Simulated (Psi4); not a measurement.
**HF/def2-SVPD run of GaH2ClO (SMILES [OH][GaH][Cl])**

Aim: the vertical ionisation energy of GaH2ClO at HF/def2-SVPD, from 2 runs. 

The calculation is run with Psi4 1.11.

5 further runs of the same task are left out: 4 that didn't finish, 1 set aside as unsound or not needed. Runs told in other sessions of the task aren't counted.

### Step 1. The molecule

The species is GaH2ClO (5 atoms), meant as a singlet with charge 0. As SMILES, `[OH][GaH][Cl]`. Geometry: relaxed at PBE0-D4/def2-TZVP. This is one conformer, not always the lowest.

Bond lengths: O1–Ga2 1.772 Å, Ga2–Cl3 2.145 Å, O1–H4 0.960 Å, Ga2–H5 1.541 Å. Angles: O1–Ga2–Cl3 115.0°, O1–Ga2–H5 122.5°, Cl3–Ga2–H5 122.5°, Ga2–O1–H4 113.5°.

### Step 2. Energy and forces at HF/def2-SVPD

calc.py reads:

```python
import psi4

psi4.set_memory(2200000000)
psi4.set_num_threads(1)
psi4.set_output_file('run.log', False)

molecule = psi4.geometry("""
0 1
O     -1.152400     0.516000    -0.496900
Ga     0.470000     0.208100     0.146200
Cl     0.927500    -1.856600     0.504600
H     -1.672300    -0.281800    -0.622300
H      1.477200     1.340600     0.426900
symmetry c1
no_reorient
no_com
""")

psi4.set_options({
    'basis': 'def2-SVPD',
    'puream': True,
    'e_convergence': 1e-09,
    'd_convergence': 1e-08,
    'scf_type': 'pk',
})

result, w = psi4.gradient('hf', return_wfn=True)
print('gradient / Eh bohr^-1')
print(result.np.round(6))
print(f'energy = {w.energy():.10f} Eh')
```

Run with:

```sh
$ python calc.py
```

run.log:

```text
[...]
  Running in c1 symmetry.
[...]
  Nuclear repulsion =  255.054728086578365
[...]
  Multiplicity = 1
[...]
  Nalpha       = 29
  Nbeta        = 29
[...]
    Number of basis functions: 104
[...]
   @RHF iter   1: -2457.04814688962551   -3.14146e+00   2.20446e-02 DIIS/ADIIS
[...]
   @RHF iter  12: -2458.42525916840850   -7.27596e-12   5.70335e-09 DIIS
[...]
    Orbital Energies [Eh]
    ---------------------
    Doubly Occupied:
       1A   -378.834733     2A   -104.794945     3A    -48.201156
       4A    -42.544061     5A    -42.540797     6A    -42.539457
       7A    -20.560949     8A    -10.556177     9A     -8.030542
      10A     -8.028570    11A     -8.028360    12A     -6.444109
      13A     -4.543243    14A     -4.538666    15A     -4.535867
      16A     -1.323609    17A     -1.257545    18A     -1.253104
      19A     -1.248968    20A     -1.248378    21A     -1.223587
      22A     -1.072670    23A     -0.685838    24A     -0.593062
      25A     -0.525755    26A     -0.510566    27A     -0.486431
      28A     -0.468431    29A     -0.457181
[...]
  @RHF Final Energy: -2458.42525916840850
   => Energetics <=
    Nuclear Repulsion Energy =            255.0547280865783648
    One-Electron Energy =               -3932.8064642712624845
    Two-Electron Energy =                1219.3264770162757031
    Total Energy =                      -2458.4252591684080471
[...]
 Multipole Moments:
 ------------------------------------------------------------------------------------
     Multipole            Electronic (a.u.)      Nuclear  (a.u.)        Total (a.u.)
 ------------------------------------------------------------------------------------
 L = 1.  Multiply by 2.5417464519 to convert [e a0] to [Debye]
 Dipole X            :        -39.4353486           39.5391177            0.1037691
 Dipole Y            :         37.8501235          -37.6514702            0.1986533
 Dipole Z            :        -16.8719047           16.8937736            0.0218689
 Magnitude           :                                                    0.2251875
[...]
  -Total Gradient:
     Atom            X                  Y                   Z
    ------   -----------------  -----------------  -----------------
       1        0.007738211611     0.020014910823     0.001128294225
       2        0.001494217830    -0.010858185939     0.001542787030
       3       -0.002126173100     0.008923011986    -0.001606999897
       4       -0.005879802797    -0.017419872079    -0.000658322987
       5       -0.001226453555    -0.000659864811    -0.000405758354
[...]
```

The script printed:

```text
gradient / Eh bohr^-1
[[ 0.007738  0.020015  0.001128]
 [ 0.001494 -0.010858  0.001543]
 [-0.002126  0.008923 -0.001607]
 [-0.00588  -0.01742  -0.000658]
 [-0.001226 -0.00066  -0.000406]]
energy = -2458.4252591684 Eh
```

Run time: 13 s. Hardware: 1 thread of Intel Xeon Platinum 8259CL at 2.50GHz (Skylake/Cascade Lake), shared host; peak memory 0.42 GiB.

### Step 3. The doublet cation at the same level

job.dat reads:

```
memory 2200 mb

molecule {
  1 2
  O
  Ga 1 1.772163
  Cl 2 2.144934 1 115.03345
  H 1 0.960472 2 113.49163 3 0.02628
  H 2 1.541363 1 122.45633 4 -179.97593
  units angstrom
  symmetry c1
}

set {
  reference uhf
  puream true
  e_convergence 1e-09
  d_convergence 1e-08
  scf_type pk
  maxiter 100
}

E, wfn = gradient("hf/def2-SVPD", return_wfn=True)
```

Run with:

```sh
$ psi4 -n 1 job.dat job.out
```

job.out, shortened:

```text
[...]
  Running in c1 symmetry.
[...]
  Nuclear repulsion =  255.054746025313733
[...]
  Multiplicity = 2
[...]
  Nalpha       = 29
  Nbeta        = 28
[...]
    Number of basis functions: 104
[...]
   @UHF iter   1: -2456.56677024694909   -2.66007e+00   2.23190e-02 ADIIS/DIIS
[...]
   @UHF iter  21: -2458.02401838182323   -1.72804e-11   8.16441e-09 DIIS
[...]
   @S^2 Observed:                7.588896168E-01
[...]
  @UHF Final Energy: -2458.02401838182323
   => Energetics <=
    Nuclear Repulsion Energy =            255.0547460253137331
    One-Electron Energy =               -3917.6076887656117833
    Two-Electron Energy =                1204.5289243584747965
    Total Energy =                      -2458.0240183818232254
  UHF NO Occupations:
  HONO-2 :   27  A 1.9994322
  HONO-1 :   28  A 1.9965610
  HONO-0 :   29  A 1.0000000
  LUNO+0 :   30  A 0.0034390
  LUNO+1 :   31  A 0.0005678
[...]
 Multipole Moments:
 ------------------------------------------------------------------------------------
     Multipole            Electronic (a.u.)      Nuclear  (a.u.)        Total (a.u.)
 ------------------------------------------------------------------------------------
 L = 1.  Multiply by 2.5417464519 to convert [e a0] to [Debye]
 Dipole X            :          0.0000780           -0.0003481           -0.0002701
 Dipole Y            :         -0.4425530           -0.9184804           -1.3610334
 Dipole Z            :          3.1431872           -1.9901509            1.1530364
 Magnitude           :                                                    1.7837895
[...]
  -Total Gradient:
     Atom            X                  Y                   Z
    ------   -----------------  -----------------  -----------------
       1        0.000013441847     0.035537561775    -0.020738936941
       2       -0.000003776819    -0.080275007629     0.046830181038
       3        0.000000084648     0.054299858743    -0.025770482017
       4       -0.000009420744    -0.018194714956     0.007797623076
       5       -0.000000328933     0.008632302041    -0.008118385158
[...]
```

Wall time 17 s (1 thread of Intel Xeon Platinum 8259CL at 2.50GHz (Skylake/Cascade Lake), shared host); peak memory 0.43 GiB.

### Step 4. Outcome

At HF/def2-SVPD:

| quantity | value |
| --- | --- |
| singlet GaH2ClO: total energy | -2458.42526 Eh |
| singlet GaH2ClO: dipole moment | 0.57 D |
| singlet GaH2ClO: HOMO energy | -12.44 eV |
| singlet GaH2ClO: LUMO energy | 1.35 eV |
| singlet GaH2ClO: HOMO–LUMO gap | 13.79 eV |
| singlet GaH2ClO: largest force on an atom | 1.105 eV/Å |
| doublet cation: total energy | -2458.02402 Eh |
| doublet cation: HOMO energy (highest over α and β) | -18.83 eV |
| doublet cation: LUMO energy (lowest over α and β) | -9.49 eV |
| doublet cation: ⟨S²⟩ | 0.759 |
| doublet cation: largest force on an atom | 4.779 eV/Å |
| vertical ionisation energy (to the doublet cation) | 10.918 eV |

**Reading.** Removing an electron at fixed nuclei costs 10.92 eV (1053 kJ/mol). The largest force (singlet GaH2ClO) is 1.10 eV/Å: the shape isn't a stationary point for this species at this level. −ε(HOMO) before ionisation, 12.44 eV, is 1.52 eV above this ionisation energy. With no_com the log's rotational constants are taken about the origin, not the centre of mass, so they aren't the molecule's.
